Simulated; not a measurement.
# Pa: a line through a two-coordinate scan, part 2 of 2

Aim: follow the energy of Pa (I4/mmm, No. 139; 1 atom in the cell) along one coordinate, lattice constant c, with the other held at lattice constant a (and b) = 4.029 Å.

DFT PBE, scalar-relativistic, plane waves, PAW.

### Step 12. Point (4.029 Å, 3.288 Å)

The input, input.yaml:

```yaml
crystal:
  lattice:
    - [-2.01455, 2.01455, 1.64415]
    - [2.01455, -2.01455, 1.64415]
    - [2.01455, 2.01455, -1.64415]
  atoms:
    - { symbol: Pa, position: [0.0, 0.0, 0.0] }
basis:
  ecutwfc: 420
kpoints:
  mp_grid: { grid: [18, 18, 18] }
hamiltonian:
  xc: pbe
scf:
  occupations: { method: gaussian, width: 0.15 }
output:
  forces: true
  stress: true
  eigenvalues: true
```

Launch:

```
$ dft run input.yaml --threads 2 --pin off --max-ram 5120MiB --backend cpu --events-out ev --progress --plain --runs-dir out
```

The log of the run, cut to the lines that bear on the results:

```text
Warning: RAYON_NUM_THREADS=2 ignored (pool sized by the plan → 2); use --threads N
band count auto-derived: 16 (N_el = 13.0; filled up to band 7; 11 by the electrons, moments and atoms)
[...]
Pseudopotentials: kind: paw
Pseudopotential: Pa, paw, valence charge 13, recommended cutoff 420 eV (normal), Pa.paw
Functional definition: PBE
[...]
Crystal: 1 atoms, lattice volume = 26.691 Å³
Basis set: ecut = 420 eV, 529 PW (Γ), exchange–correlation on 48×48×48 points (8 copies of the dense FFT grid, shifted against one another)
Bands: 16, of which v1, the nominal top of the filled ones, is band 7 counted from 1 (6 counted from 0)
Symmetry: 16 space group operations
Space group: I4/mmm (ITA 139), of the structure as read, at distance tolerance 3.0e-5 Å
k-points: 480 of 5832
[...]
SCF iter   1: F=—  HF=-13647.776726 eV  |F-HF|=—  |Δ(HF+E_count)|=         —  Δρ=1.05e-2  dr2=6.86e-3  ethr=1.77e-3  ⟨swp⟩=5.6  Hψ=41608  notcnv=0
[...]
SCF iter   6: F=-13647.784425 eV  HF=-13647.784425 eV  |F-HF|=1.51e-8  |Δ(HF+E_count)|=   1.21e-7  Δρ=9.52e-6  dr2=2.20e-8  ethr=7.69e-10  ⟨swp⟩=7.7  Hψ=28056  notcnv=0
[...]
SCF converged after 6 iterations
Free energy (F): -13647.784425 eV
[...]
E sigma→0 (E₀):  -13647.769872 eV
Entropy (-TS):   -0.029107 eV (-29.107 meV/atom)
Fermi energy:    18.657438 eV
[...]
--- Forces (eV/Å), atoms counted from 1 ---
  atom   1  Pa     0.00000000     0.00000000     0.00000000
[...]
--- Stress (GPa, compression-positive) ---
       -5.794502       0.000000       0.000000
        0.000000      -5.794502      -0.000000
        0.000000       0.000000      -6.846406
  P = ⅓ Tr σ = -6.1451 GPa (-61.451 kbar)
--- Band table (eV; the first three rows and the last of 480) ---
  k-point 0: bands = ["-23.2545", "1.7788", "1.7788", "2.2223", "13.9785", "18.3880", "18.3880", "18.5338", "19.2665", "20.3025", "20.3025", "21.1934", "21.2195", "21.2323", "21.7974", "21.7974"]
[...]
```

It took 3.7 s on 2 threads of Arm Neoverse V2, shared host; peak memory 0.46 GiB.

That is 39.0 meV/atom from the zero.

### Step 13. The run at (4.029 Å, 3.320 Å)

input.yaml, as its differences from that of step 12:

```diff
@@ -2,5 +2,5 @@
   lattice:
-    - [-2.01455, 2.01455, 1.64415]
-    - [2.01455, -2.01455, 1.64415]
-    - [2.01455, 2.01455, -1.64415]
+    - [-2.01455, 2.01455, 1.66015]
+    - [2.01455, -2.01455, 1.66015]
+    - [2.01455, 2.01455, -1.66015]
   atoms:
```

Launch:

```
$ dft run input.yaml --threads 2 --pin off --max-ram 5120MiB --backend cpu --events-out ev --progress --plain --runs-dir out
```

The log of the run, cut to the lines that bear on the results:

```text
Warning: RAYON_NUM_THREADS=2 ignored (pool sized by the plan → 2); use --threads N
band count auto-derived: 16 (N_el = 13.0; filled up to band 7; 11 by the electrons, moments and atoms)
[...]
[... 3 set-up lines as earlier in the session ...]
[...]
Crystal: 1 atoms, lattice volume = 26.950 Å³
Basis set: ecut = 420 eV, 529 PW (Γ), exchange–correlation on 48×48×48 points (8 copies of the dense FFT grid, shifted against one another)
Bands: 16, of which v1, the nominal top of the filled ones, is band 7 counted from 1 (6 counted from 0)
[... 2 set-up lines as earlier in the session ...]
k-points: 480 of 5832
[...]
SCF iter   1: F=—  HF=-13647.764172 eV  |F-HF|=—  |Δ(HF+E_count)|=         —  Δρ=1.04e-2  dr2=6.59e-3  ethr=1.77e-3  ⟨swp⟩=5.6  Hψ=41619  notcnv=0
[...]
SCF iter   6: F=-13647.771972 eV  HF=-13647.771972 eV  |F-HF|=9.88e-10  |Δ(HF+E_count)|=   1.65e-7  Δρ=2.69e-6  dr2=1.95e-9  ethr=7.69e-10  ⟨swp⟩=6.5  Hψ=31059  notcnv=0
[...]
SCF converged after 6 iterations
Free energy (F): -13647.771972 eV
[...]
E sigma→0 (E₀):  -13647.757403 eV
Entropy (-TS):   -0.029139 eV (-29.139 meV/atom)
Fermi energy:    18.467200 eV
[...]
--- Forces (eV/Å), atoms counted from 1 ---
  atom   1  Pa     0.00000000     0.00000000     0.00000000
[...]
--- Stress (GPa, compression-positive) ---
       -6.007151      -0.000000      -0.000000
       -0.000000      -6.007151      -0.000000
       -0.000000      -0.000000      -8.490028
  P = ⅓ Tr σ = -6.8348 GPa (-68.348 kbar)
--- Band table (eV; the first three rows and the last of 480) ---
  k-point 0: bands = ["-23.4509", "1.5540", "1.5540", "1.9514", "13.7734", "18.2109", "18.2109", "18.4194", "19.0331", "20.0995", "20.0995", "20.9408", "20.9906", "21.1412", "21.4800", "21.4800"]
[...]
```

It took 3.9 s on 2 threads of Arm Neoverse V2, shared host; peak memory 0.46 GiB.

Energy on the map's scale: 51.5 meV/atom.

### Step 14. The run at (4.029 Å, 3.352 Å)

input.yaml, as its differences from that of step 13:

```diff
@@ -2,5 +2,5 @@
   lattice:
-    - [-2.01455, 2.01455, 1.66015]
-    - [2.01455, -2.01455, 1.66015]
-    - [2.01455, 2.01455, -1.66015]
+    - [-2.01455, 2.01455, 1.6761]
+    - [2.01455, -2.01455, 1.6761]
+    - [2.01455, 2.01455, -1.6761]
   atoms:
```

Launch:

```
$ dft run input.yaml --threads 2 --pin off --max-ram 5120MiB --backend cpu --events-out ev --progress --plain --runs-dir out
```

The log of the run, cut to the lines that bear on the results:

```text
[...]
SCF converged after 6 iterations
Free energy (F): -13647.757024 eV
[...]
E sigma→0 (E₀):  -13647.742420 eV
Entropy (-TS):   -0.029208 eV (-29.208 meV/atom)
Fermi energy:    18.280159 eV
[...]
--- Forces (eV/Å), atoms counted from 1 ---
  atom   1  Pa    -0.00000000     0.00000000     0.00000000
[...]
--- Stress (GPa, compression-positive) ---
       -6.218591       0.000000       0.000000
        0.000000      -6.218591       0.000000
        0.000000       0.000000      -9.988516
  P = ⅓ Tr σ = -7.4752 GPa (-74.752 kbar)
--- Band table (eV; the first three rows and the last of 480) ---
  k-point 0: bands = ["-23.6442", "1.3328", "1.3328", "1.6889", "13.5736", "18.0372", "18.0372", "18.3076", "18.8053", "19.9003", "19.9003", "20.6939", "20.7663", "21.0519", "21.1730", "21.1730"]
[...]
```

Run time: 3.7 s. Hardware: 2 threads of Arm Neoverse V2, shared host; peak memory 0.46 GiB.

That is 66.4 meV/atom from the zero.

### Step 15. Results

This closing draws on all 2 parts.

| lattice constant c (Å) | step | energy (meV/atom) | slope (meV/atom per Å) | pressure (GPa) |
| --- | --- | --- | --- | --- |
| 3.033 | 3 | 56.5 | −553 | 1.3 |
| 3.065 | 4 | 41.1 | −412 | 0.1 |
| 3.097 | 6 | 30.0 | −287 | −1.0 |
| 3.129 | 7 | 22.7 | −169 | −1.9 |
| 3.161 | 8 | 19.2 | −54 | −2.9 |
| 3.193 | 9 | 19.2 | 56 | −3.8 |
| 3.224 | 10 | 22.7 | 160 | −4.6 |
| 3.256 | 11 | 29.4 | 257 | −5.4 |
| 3.288 | 12 | 39.0 | 347 | −6.1 |
| 3.320 | 13 | 51.5 | 430 | −6.8 |
| 3.352 | 14 | 66.4 | 506 | −7.5 |

Energies count from the relaxed crystal. Slopes come from the forces (and the stress, where the cell changes), not from differences of energies.

| run | outcome |
| --- | --- |
| step 5, run with ecutwfc left out (against step 4) | 0.0 meV/atom |

Along the line the energy is lowest at 3.161 Å, 19.2 meV/atom from the zero. Energies and slopes round the minimum, fitted together, put the minimum at 3.1760 Å, with a curvature of about 3400 meV/atom per Å². The highest point computed, at 3.352 Å, lies 47.2 meV/atom above the lowest. This is one cut through a surface in two coordinates; the map's lowest point lies off it. The runs treat Pa without spin-orbit coupling.
